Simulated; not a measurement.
# PaSb (NiAs type): which electronic and magnetic state is lowest, part 2 of 3

Task: compare starts of the moments and shells of PaSb (NiAs type) at a fixed cell. This structure was made by substitution into a known type, so it needn't be the compound's stable form.

DFT PBE+U (U_eff = 3 eV on Pa 5f), scalar-relativistic, plane waves, PAW. Earlier steps stand in the parts before.

## 3. From atoms, symmetry kept, no search for lower states

Contents of input.yaml:

```yaml
crystal:
  lattice:
    - [4.4145033399, 2.8033e-06, 0.0001150573]
    - [-2.2072492424, 3.8230678325, 0.0]
    - [-0.0002625915, -0.0001516073, 7.6366818711]
  atoms:
    - { symbol: Pa, position: [0.0, 0.0, 0.0], spin: 1.08 }
    - { symbol: Pa, position: [0.0, 0.0, 0.5], spin: 1.08 }
    - { symbol: Sb, position: [0.3333268, 0.6666634, 0.2500359173] }
    - { symbol: Sb, position: [0.6666732, 0.3333366, 0.7499640827] }
basis:
  ecutwfc: 420
  ecutrho_ratio: 4
kpoints:
  mp_grid: { grid: [4, 4, 2] }
hamiltonian:
  xc: pbe
  hubbard: { sites: [{ species: Pa, l: f, u_eff: 3.0 }] }
scf:
  occupations: { method: gaussian, width: 0.05 }
  lower_state_search: "off"
output:
  forces: true
  stress: true
  eigenvalues: true
  populations: true
  hubbard: { sites: [{ species: Pa, l: f }] }
magnetization:
  spin_polarized: true
```

The log of the run:

```text
Warning: 8 symmetry operations that the atoms keep within the bar at which the run's group was sought (crystal.symmetry.tolerance 1.0e-5, or twice it) were not taken beside the 4 unitary ones that the detection took (of a slab, those that keep its plane). If the more symmetric cell is meant, write the vectors of crystal.lattice to more decimals, or, with the positions in fractional coordinates, give it by lengths and angles (which lays the cell in the standard orientation, to which the deck's other Cartesian keys then refer), with the lengths that are meant to be equal typed equal, the angles likewise, and each angle that the symmetry fixes typed at its exact value (of a frozen-density pass: in the run whose state it reads). The detection then takes those 8 too, where the atoms keep them as a group. The lattice (crystal.lattice as typed, or as saved on a frozen-density pass laid at its state's geometry) misses each of them by more than the tolerance, the farthest off changing a squared length by the fraction 1.7e-5. The run does not impose them: its cell is that one, or, where this deck is also told that its lattice was moved onto its group, that cell laid onto the operations that were taken. If the cell is strained on purpose, what lies past the tolerance is rightly left out.
Warning: RAYON_NUM_THREADS=2 ignored (pool sized by the plan → 2); use --threads N
Pa: projections on atomic orbitals take those of the free atom [Xe 4f14 5d10] 5f2 6s2 6p6 6d1 7s2, of charge +0.00 (hamiltonian.pseudopotentials.projection_atoms); the dataset's partial waves leave at most 6.5e-5 of an orbital's norm unspanned inside its sphere
Sb: projections on atomic orbitals take those of the free atom [Kr] 4d10 5s2 5p3, of charge +0.00 (hamiltonian.pseudopotentials.projection_atoms); the dataset's partial waves leave at most 3.6e-6 of an orbital's norm unspanned inside its sphere
band count auto-derived: 46, from the close of a first SCF at 35 (N_el = 56.0; filled up to band 28; 35 by the electrons, moments and atoms)
Engine: dft, x86_64-unknown-linux-gnu
Pseudopotentials: kind: paw
Pseudopotential: Pa, paw, valence charge 13, recommended cutoff 420 eV (normal), Pa.paw
Pseudopotential: Sb, paw, valence charge 15, recommended cutoff 420 eV (normal), Sb.paw
Functional definition: PBE
  parameter kappa = 0.804
  parameter beta = 0.06672455060314922
  exchange = pbe_x(kappa = kappa, mu = beta*pi^2/3)
  correlation = pbe_c(beta = beta)
Crystal: 4 atoms, lattice volume = 128.884 Å³
Basis set: ecut = 420 eV, 2527 PW (Γ), exchange–correlation on 60×60×108 points (8 copies of the dense FFT grid, shifted against one another)
Bands: 35, of which v1, the nominal top of the filled ones, is band 28 counted from 1 (27 counted from 0)
Symmetry: 4 space group operations
Space group: C2/m (ITA 12), of the structure as read, at distance tolerance 2.5e-5 Å
Magnetic group: BNS 12.58 (UNI 65), of the structure as read, at distance tolerance 2.5e-5 Å
k-points: 14 of 32
Non-local potential: Pa, projectors of the file, l = 0: 3, l = 1: 2, l = 2: 2, l = 3: 3
Non-local potential: Sb, projectors of the file, l = 0: 2, l = 1: 2, l = 2: 2, l = 3: 2
PAW form: soft (Blöchl's): semilocal exchange-correlation on the pseudo side does not see the compensation charge
PAW one-centre angular grid: Pa, 590 points (default); XC on 64 Gauss nodes
PAW one-centre angular grid: Sb, 590 points (default); XC on 64 Gauss nodes
Initial density: superposition of atomic densities (chi_scale 0.1, normalization cell)
Starting moments: Σ|m| = 2.16 μB on 2 of 4 sites
Initial wavefunctions: pseudopotential atomic-orbital guess
Functional: x = pbe(κ = 0.804, μ = 0.2195149727645171), c = pbe(β = 0.06672455060314922)
SCF iter   1: F=—  HF=-40263.347025 eV  |F-HF|=—  |Δ(HF+E_count)|=         —  Δρ=3.90e-2 (↑3.90e-2 ↓2.62e-2)  dr2=7.84e0  dr2_m=1.59e-1  M=0.875 μB ∫|m|=0.936 μB  β_m=0.30  ethr=3.10e-3  ⟨swp⟩=7.4  Hψ=4101  notcnv=0
preconditioner: auto → Kerker (q_TF=auto, 2.374 Å⁻¹)  [metal: Δε(μ)=0.045 eV  Ē_g=5.086 eV  σ=0.050 eV  W_gap=0.47  n_scr=34 (ndim 8)  ℏωp=14.6 eV  f_vac=0.000  D(μ)=6.98/eV (n_scr^D=66)]
spin=Collinear: Kerker preconditioning applied to the charge; magnetization (m = ρ↑ − ρ↓) channel mixes plain (no charge-response kernel on spin).
SCF iter   2: F=—  HF=-40262.377680 eV  |F-HF|=—  |Δ(HF+E_count)|=   9.69e-1  Δρ=2.19e-2 (↑2.19e-2 ↓1.83e-2)  dr2=3.00e0  dr2_m=5.16e-2  M=0.992 μB ∫|m|=1.065 μB  β_m=0.30  ethr=3.10e-3  ⟨swp⟩=4.1  Hψ=2023  notcnv=0  defer=33
SCF iter   3: F=—  HF=-40261.960642 eV  |F-HF|=—  |Δ(HF+E_count)|=   4.17e-1  Δρ=2.64e-2 (↑2.64e-2 ↓6.36e-3)  dr2=1.15e0  dr2_m=2.29e-1  M=1.879 μB ∫|m|=2.009 μB  β_m=1.00  ethr=3.10e-3  ⟨swp⟩=5.8  Hψ=3000  notcnv=0  defer=24
SCF iter   4: F=—  HF=-40261.993802 eV  |F-HF|=—  |Δ(HF+E_count)|=   3.32e-2  Δρ=8.15e-3 (↑8.15e-3 ↓5.27e-3)  dr2=2.95e-1  dr2_m=1.11e-2  M=1.710 μB ∫|m|=1.835 μB  β_m=0.30  ethr=2.05e-3  ⟨swp⟩=4.2  Hψ=1921  notcnv=0  defer=33
SCF iter   5: F=—  HF=-40262.087591 eV  |F-HF|=—  |Δ(HF+E_count)|=   9.38e-2  Δρ=1.44e-2 (↑1.44e-2 ↓6.68e-3)  dr2=6.87e-1  dr2_m=2.76e-2  M=1.544 μB ∫|m|=1.666 μB  β_m=0.30  ethr=5.28e-4  ⟨swp⟩=5.5  Hψ=2776  notcnv=0  defer=36
SCF iter   6: F=—  HF=-40262.115304 eV  |F-HF|=—  |Δ(HF+E_count)|=   2.77e-2  Δρ=8.24e-3 (↑8.24e-3 ↓3.17e-3)  dr2=6.36e-2  dr2_m=2.81e-2  M=1.897 μB ∫|m|=2.046 μB  β_m=1.00  ethr=5.28e-4  ⟨swp⟩=4.3  Hψ=1993  notcnv=0  defer=30
SCF iter   7: F=—  HF=-40262.291502 eV  |F-HF|=—  |Δ(HF+E_count)|=   1.76e-1  Δρ=7.56e-3 (↑7.56e-3 ↓2.32e-3)  dr2=4.95e-2  dr2_m=1.73e-2  M=2.070 μB ∫|m|=2.237 μB  β_m=1.00  ethr=1.13e-4  ⟨swp⟩=5.1  Hψ=2555  notcnv=0  defer=40
SCF iter   8: F=—  HF=-40262.646068 eV  |F-HF|=—  |Δ(HF+E_count)|=   3.55e-1  Δρ=1.44e-2 (↑1.44e-2 ↓3.58e-3)  dr2=2.92e-1  dr2_m=5.57e-2  M=2.622 μB ∫|m|=2.773 μB  β_m=1.00  ethr=8.84e-5  ⟨swp⟩=4.6  Hψ=2325  notcnv=0  defer=40
SCF iter   9: F=—  HF=-40263.015037 eV  |F-HF|=—  |Δ(HF+E_count)|=   3.69e-1  Δρ=8.08e-3 (↑8.08e-3 ↓4.34e-3)  dr2=1.57e-1  dr2_m=6.54e-3  M=2.804 μB ∫|m|=2.962 μB  β_m=1.00  ethr=8.84e-5  ⟨swp⟩=4.3  Hψ=2187  notcnv=0  defer=53
SCF iter  10: F=—  HF=-40263.499343 eV  |F-HF|=—  |Δ(HF+E_count)|=   4.84e-1  Δρ=2.21e-2 (↑2.21e-2 ↓1.09e-2)  dr2=1.27e0  dr2_m=5.91e-2  M=3.236 μB ∫|m|=3.397 μB  β_m=1.00  ethr=8.84e-5  ⟨swp⟩=5.9  Hψ=2469  notcnv=0  defer=55
[... 3 lines left out ...]
spin-set hold released at iteration 12 (site moments contracting): the magnetisation degrees of freedom join the quasi-Newton model from the next iteration; the mixer history was flushed
[... 3 lines left out ...]
SCF iter  16: F=—  HF=-40263.499645 eV  |F-HF|=—  |Δ(HF+E_count)|=   1.92e-4  Δρ=2.15e-4 (↑2.15e-4 ↓1.06e-4)  dr2=9.42e-5  dr2_m=1.59e-5  M=2.790 μB ∫|m|=2.982 μB  β_m=0.87  ethr=1.52e-6  ⟨swp⟩=2.1  Hψ=1233  notcnv=0  defer=50
SCF iter  17: F=—  HF=-40263.499678 eV  |F-HF|=—  |Δ(HF+E_count)|=   3.27e-5  Δρ=5.07e-5 (↑5.07e-5 ↓4.62e-5)  dr2=6.82e-6  dr2_m=1.72e-6  M=2.787 μB ∫|m|=2.977 μB  β_m=0.94  ethr=1.68e-7  ⟨swp⟩=2.2  Hψ=1283  notcnv=0  defer=51
SCF iter  18: F=—  HF=-40263.499688 eV  |F-HF|=—  |Δ(HF+E_count)|=   1.04e-5  Δρ=2.36e-5 (↑2.36e-5 ↓1.79e-5)  dr2=2.67e-6  dr2_m=2.86e-7  M=2.784 μB ∫|m|=2.974 μB  β_m=0.97  ethr=1.22e-8  ⟨swp⟩=2.2  Hψ=1630  notcnv=0  defer=50
SCF iter  19: F=—  HF=-40263.499692 eV  |F-HF|=—  |Δ(HF+E_count)|=   3.76e-6  Δρ=1.35e-5 (↑1.35e-5 ↓8.90e-6)  dr2=2.12e-7  dr2_m=1.02e-7  M=2.781 μB ∫|m|=2.971 μB  β_m=0.98  ethr=4.77e-9  ⟨swp⟩=2.5  Hψ=1782  notcnv=0  defer=50
SCF iter  20: F=—  HF=-40263.499693 eV  |F-HF|=—  |Δ(HF+E_count)|=   1.01e-6  Δρ=9.86e-6 (↑9.86e-6 ↓4.63e-6)  dr2=7.99e-8  dr2_m=4.54e-8  M=2.781 μB ∫|m|=2.971 μB  β_m=0.99  ethr=1.79e-10  ⟨swp⟩=14.7  Hψ=5696  notcnv=0
SCF iter  21: F=—  HF=-40263.499694 eV  |F-HF|=—  |Δ(HF+E_count)|=   7.77e-7  Δρ=6.57e-6 (↑6.57e-6 ↓3.42e-6)  dr2=5.76e-8  dr2_m=1.94e-8  M=2.782 μB ∫|m|=2.971 μB  β_m=1.00  ethr=1.43e-10  ⟨swp⟩=7.1  Hψ=4003  notcnv=0
SCF iter  22: F=-40263.499695 eV  HF=-40263.499695 eV  |F-HF|=1.19e-8  |Δ(HF+E_count)|=   6.07e-7  Δρ=2.89e-6 (↑2.89e-6 ↓1.95e-6)  dr2=4.06e-8  dr2_m=2.39e-9  M=2.782 μB ∫|m|=2.971 μB  ethr=1.03e-10  ⟨swp⟩=8.0  Hψ=4408  notcnv=0
SCF 1, on 35 bands, converged in 22 iterations: F = -40263.499695 eV; the run's SCF on all bands comes behind
The result of the SCF on 35 bands, without a stress, told ahead of the SCF on all bands, whose result is the run's:
SCF converged after 22 iterations
Magnetization: 2.7821 μB (29.3911 up, 26.6089 down)
Absolute magnetization: 2.9674 μB (∫|ρ↑−ρ↓|, with the PAW one-centre terms)
Spin contamination: 0.0229 ħ² per cell (⟨S²⟩ above its minimum at these occupations)
Per-site moments (μB) at R_I (Å): [(1.110868566775658, 1.3136558387451736), (1.110604939481996, 1.3135262296589436), (-0.03760619209648966, 1.3135262296589436), (-0.03760619209648985, 1.3135262296589436)]
Free energy (F): -40263.499695 eV
Harris-Foulkes:  -40263.499695 eV  (|F-HF|=1.19e-8)
Internal energy: -40263.490130 eV  (E = F + TS)
E sigma→0 (E₀):  -40263.494912 eV
Entropy (-TS):   -0.009564 eV (-2.391 meV/atom)
Fermi energy:    12.483901 eV
--- Per-component energies (eV) ---
  E_band       = -349.116768
  E_kinetic    = 903.295558
  E_local      = -4232.584172  (includes V_loc(G=0)·N_el)
  E_nonlocal   = 1109.834792
  E_hartree    = 1807.991878
  E_xc         = -743.303345
  E_vxc        = -544.046996  (∫ρ·V_xc dr)
  E_hubbard    = 1.286552  (on-site DFT+U / exact-exchange correction)
  E_vhub       = -1.591836  (the Hubbard potential's part of the band-sum identity)
  E_paw        = -34076.803344  (= ΣΔE_a)
  E_vpaw       = -1200.005811  (= ΣTr[D̂ρ^β])
  E_aug_tail   = 0.000003  (compensation charges beyond the density's cutoff)
  E_ewald      = -5033.208053
  E_smearing   = -0.009564  (= −TS)
  E_closure    = 0.000000  (closes the sum)
  Σ components = -40263.499695   (vs F -40263.499695, Δ=0.00e0)
--- Forces (eV/Å), atoms counted from 1 ---
  atom   1  Pa     0.00000000     0.00000000     0.00000000
  atom   2  Pa     0.00000000     0.00000000     0.00000000
  atom   3  Sb     0.00028401     0.00016397    -0.00218073
  atom   4  Sb    -0.00028401    -0.00016397     0.00218073
  max |Σ_I F_I| component: 4.34e-19 eV/Å
--- Band table (eV; the first three rows and the last of 28) ---
  k-point 0 ↑: bands = ["-30.7722", "-30.7479", "-16.0246", "-16.0246", "-16.0246", "-16.0246", "-16.0015", "-16.0015", "-15.9996", "-15.9996", "-15.9975", "-15.9970", "-7.5312", "-7.1193", "-7.1193", "-7.0473", "-7.0472", "-6.8453", "2.1826", "3.7998", "7.4813", "9.5808", "9.7283", "9.7284", "10.2685", "10.7656", "11.6443", "11.6444", "12.6196", "12.6196", "12.6787", "12.6787", "13.2184", "13.3773", "13.3776"]
  k-point 1 ↑: bands = ["-30.7603", "-30.7598", "-16.0248", "-16.0248", "-16.0248", "-16.0248", "-16.0004", "-16.0004", "-16.0004", "-16.0004", "-15.9972", "-15.9972", "-7.2055", "-7.2053", "-7.0839", "-7.0839", "-7.0837", "-7.0835", "2.8996", "2.9004", "8.7232", "8.7233", "10.4098", "10.4099", "10.4109", "10.4110", "10.5181", "10.5189", "13.0471", "13.0473", "13.0474", "13.0478", "13.2557", "13.2561", "13.3802"]
  k-point 2 ↑: bands = ["-30.7688", "-30.7448", "-16.0276", "-16.0274", "-16.0230", "-16.0227", "-16.0007", "-16.0004", "-15.9989", "-15.9973", "-15.9959", "-15.9954", "-7.4783", "-7.2776", "-7.1702", "-7.1547", "-7.0698", "-6.8217", "2.8204", "3.5299", "8.4389", "9.3167", "9.5406", "9.8063", "9.8687", "10.3227", "11.1328", "11.1337", "11.3448", "12.7470", "13.2212", "13.2511", "13.3083", "13.3670", "13.4062"]
  k-point 13 ↓: bands = ["-30.1625", "-30.1621", "-16.0364", "-16.0364", "-16.0357", "-16.0357", "-16.0080", "-16.0080", "-16.0044", "-16.0044", "-16.0033", "-16.0033", "-6.8262", "-6.8261", "-6.6048", "-6.6046", "-6.5988", "-6.5987", "3.4804", "3.4808", "8.7313", "8.7321", "10.2832", "10.2834", "10.4504", "10.4511", "12.4633", "12.4639", "13.7673", "13.7677", "13.8816", "13.8818", "14.0265", "14.0272", "14.2461"]
Bands: 46, of which v1, the nominal top of the filled ones, is band 28 counted from 1 (27 counted from 0)
Initial density: handed on by an earlier stage of this run
Starting moments: Σ|m| = 2.16 μB on 2 of 4 sites; this step starts from the density that it was given
iter 1 solved again at ethr=1.74e-7 eV; its pass at ethr=3.10e-3 eV (dr2=9.76e-5 eV) is discarded
SCF iter   1: F=—  HF=-40263.499694 eV  |F-HF|=—  |Δ(HF+E_count)|=         —  Δρ=2.61e-6 (↑2.61e-6 ↓2.05e-6)  dr2=3.88e-8  dr2_m=2.55e-9  M=2.782 μB ∫|m|=2.971 μB  β_m=0.30  ethr=1.74e-7  ⟨swp⟩=3.2  Hψ=8533  notcnv=0
eigensolver tolerance schedule: the retry pair's looser diagonalisation over-reported the residual by 2513.12 of it (diagonalisation noise at 0.16 of the residual, at the tolerance the schedule requests for it); recorded, not acted on — ethr = c·dr2/N_el stays at c = 1.0e-1
preconditioner: auto → Kerker (q_TF=auto, 2.374 Å⁻¹)  [metal: Δε(μ)=0.020 eV  Ē_g=5.302 eV  σ=0.050 eV  W_gap=0.22  n_scr=34 (ndim 8)  ℏωp=14.6 eV  f_vac=0.000  D(μ)=7.65/eV (n_scr^D=66)]
spin=Collinear: Kerker preconditioning applied to the charge; magnetization (m = ρ↑ − ρ↓) channel mixes plain (no charge-response kernel on spin).
SCF iter   2: F=-40263.499695 eV  HF=-40263.499695 eV  |F-HF|=4.93e-9  |Δ(HF+E_count)|=   1.28e-7  Δρ=2.62e-6 (↑2.62e-6 ↓1.45e-6)  dr2=2.22e-8  dr2_m=2.08e-9  M=2.782 μB ∫|m|=2.971 μB  ethr=6.93e-11  ⟨swp⟩=6.8  Hψ=5011  notcnv=0
SCF 2 converged in 2 iterations: F = -40263.499695 eV  dr2 = 2.22e-8
SCF converged after 24 iterations (22 of them on 35 bands)
Magnetization: 2.7821 μB (29.3911 up, 26.6089 down)
Absolute magnetization: 2.9674 μB (∫|ρ↑−ρ↓|, with the PAW one-centre terms)
Spin contamination: 0.0229 ħ² per cell (⟨S²⟩ above its minimum at these occupations)
Per-site moments (μB) at R_I (Å): [(1.1108751689079788, 1.3136558387451736), (1.1106040235142045, 1.3135262296589436), (-0.037607846893712535, 1.3135262296589436), (-0.03760784689371268, 1.3135262296589436)]
Free energy (F): -40263.499695 eV
Harris-Foulkes:  -40263.499695 eV  (|F-HF|=4.93e-9)
Internal energy: -40263.490131 eV  (E = F + TS)
E sigma→0 (E₀):  -40263.494913 eV
Entropy (-TS):   -0.009564 eV (-2.391 meV/atom)
Fermi energy:    12.483899 eV
--- Per-component energies (eV) ---
  E_band       = -349.116260
  E_kinetic    = 903.295937
  E_local      = -4232.583479  (includes V_loc(G=0)·N_el)
  E_nonlocal   = 1109.834558
  E_hartree    = 1807.991010
  E_xc         = -743.303415
  E_vxc        = -544.047080  (∫ρ·V_xc dr)
  E_hubbard    = 1.286558  (on-site DFT+U / exact-exchange correction)
  E_vhub       = -1.591823  (the Hubbard potential's part of the band-sum identity)
  E_paw        = -34076.803249  (= ΣΔE_a)
  E_vpaw       = -1200.005460  (= ΣTr[D̂ρ^β])
  E_aug_tail   = 0.000003  (compensation charges beyond the density's cutoff)
  E_ewald      = -5033.208053
  E_smearing   = -0.009564  (= −TS)
  E_closure    = 0.000000  (closes the sum)
  Σ components = -40263.499695   (vs F -40263.499695, Δ=0.00e0)
--- Forces (eV/Å), atoms counted from 1 ---
  atom   1  Pa     0.00000000     0.00000000     0.00000000
  atom   2  Pa     0.00000000     0.00000000     0.00000000
  atom   3  Sb     0.00028297     0.00016337    -0.00220307
  atom   4  Sb    -0.00028297    -0.00016337     0.00220307
  max |Σ_I F_I| component: 0.00e0 eV/Å
--- Stress (GPa, compression-positive) ---
       -0.099419      -0.001356      -0.000551
       -0.001356      -0.097853      -0.000318
       -0.000423      -0.000244       0.330033
  P = ⅓ Tr σ = 0.0443 GPa (0.443 kbar)
--- Band table (eV; the first three rows and the last of 28) ---
  k-point 0 ↑: bands = ["-30.7722", "-30.7480", "-16.0246", "-16.0246", "-16.0246", "-16.0246", "-16.0014", "-16.0014", "-15.9996", "-15.9996", "-15.9975", "-15.9970", "-7.5312", "-7.1193", "-7.1193", "-7.0473", "-7.0473", "-6.8453", "2.1826", "3.7998", "7.4813", "9.5808", "9.7283", "9.7284", "10.2685", "10.7655", "11.6443", "11.6444", "12.6195", "12.6196", "12.6787", "12.6787", "13.2184", "13.3773", "13.3776", "13.5199", "13.5229", "13.5232", "13.7518", "13.9309", "13.9312", "13.9832", "13.9962", "15.0139", "15.1400", "15.1403"]
  k-point 1 ↑: bands = ["-30.7603", "-30.7598", "-16.0247", "-16.0247", "-16.0247", "-16.0247", "-16.0004", "-16.0004", "-16.0004", "-16.0004", "-15.9972", "-15.9972", "-7.2055", "-7.2053", "-7.0840", "-7.0839", "-7.0836", "-7.0835", "2.8996", "2.9004", "8.7232", "8.7233", "10.4098", "10.4099", "10.4109", "10.4110", "10.5181", "10.5189", "13.0471", "13.0473", "13.0474", "13.0478", "13.2557", "13.2561", "13.3802", "13.3802", "13.3806", "13.3811", "13.9895", "13.9900", "14.0898", "14.0903", "14.1608", "14.1611", "14.1613", "14.1621"]
  k-point 2 ↑: bands = ["-30.7688", "-30.7448", "-16.0275", "-16.0273", "-16.0230", "-16.0226", "-16.0007", "-16.0003", "-15.9989", "-15.9973", "-15.9958", "-15.9954", "-7.4783", "-7.2776", "-7.1702", "-7.1547", "-7.0698", "-6.8217", "2.8204", "3.5299", "8.4389", "9.3167", "9.5406", "9.8063", "9.8687", "10.3227", "11.1328", "11.1337", "11.3447", "12.7470", "13.2212", "13.2510", "13.3083", "13.3670", "13.4061", "13.4542", "13.5358", "13.5758", "13.8647", "13.9329", "13.9736", "14.0433", "14.1798", "14.6564", "15.1182", "15.4963"]
  k-point 13 ↓: bands = ["-30.1625", "-30.1621", "-16.0363", "-16.0363", "-16.0356", "-16.0356", "-16.0080", "-16.0080", "-16.0044", "-16.0044", "-16.0032", "-16.0032", "-6.8262", "-6.8261", "-6.6048", "-6.6046", "-6.5988", "-6.5987", "3.4804", "3.4809", "8.7313", "8.7321", "10.2832", "10.2834", "10.4504", "10.4511", "12.4633", "12.4639", "13.7673", "13.7677", "13.8816", "13.8818", "14.0265", "14.0272", "14.2460", "14.2461", "14.2479", "14.2483", "14.3767", "14.3770", "14.5488", "14.5499", "15.5841", "15.5845", "15.8615", "15.8631"]
Occupation matrices written to <dir>
--- Löwdin populations: 4 sites ---
  site symbol       q [e]    m [muB]
     0     Pa     13.0791     1.4685
     1     Pa     13.0796     1.4681
     2     Sb     14.8672    -0.0886
     3     Sb     14.8672    -0.0886
  spilling = 0.001907 (of n_electrons = 56.000000)
--- Occupation matrices: 2 shells (run DFT+U table (all-electron-ortho-atomic); ε = 2.00e-2, under-converged) ---
  Pa0 f_5F: site group C2h (2/m)
  Pa0 f_5F up     Tr n = 1.2064  λ = 0.018 0.025 0.033 0.033 0.064 0.064 0.971  [4× x(x2-3y2) 0.25 Au(0.50) | 2× xz2 0.35 Au(0.50) | z3 0.53 Bu(1.00)]
  Pa0 f_5F dn     Tr n = 0.1819  λ = 0.007 0.019 0.020 0.020 0.028 0.045 0.045  [7× z3 0.14 Bu(0.57)]
  Pa1 f_5F: site group C2h (2/m)
  Pa1 f_5F up     Tr n = 1.2064  λ = 0.018 0.025 0.033 0.033 0.064 0.064 0.971  [4× x(x2-3y2) 0.25 Au(0.50) | 2× yz2 0.35 Au(0.50) | z3 0.53 Bu(1.00)]
  Pa1 f_5F dn     Tr n = 0.1820  λ = 0.007 0.019 0.020 0.020 0.028 0.045 0.045  [7× z3 0.14 Bu(0.57)]
  Tr n, λ and their labels are of the run-group-symmetrised matrices; stabiliser: 4 of 8 elements of G0×{1,Θ} (closed), max defect 1.4e-15 at τ = 2.9e-2
```

Wall time 19 s (2 threads of an x86-64 CPU, shared host); peak memory 0.57 GiB.

Result: volume 32.221 Å³/atom, pressure 0.04 GPa, a metal on this mesh, moments in the atoms' spheres Pa 1.11 μB.

How the shells are filled (orbitals counted by the eigenvalues of the occupation matrices):

| shell | channel | electrons | over 0.8 | 0.2 to 0.8 | under 0.2 |
| --- | --- | --- | --- | --- | --- |
| Pa 5f (atom 1) | up | 1.21 | 1 | 0 | 6 |
| Pa 5f (atom 1) | down | 0.18 | 0 | 0 | 7 |

(Part 2 of 3 ends here.)
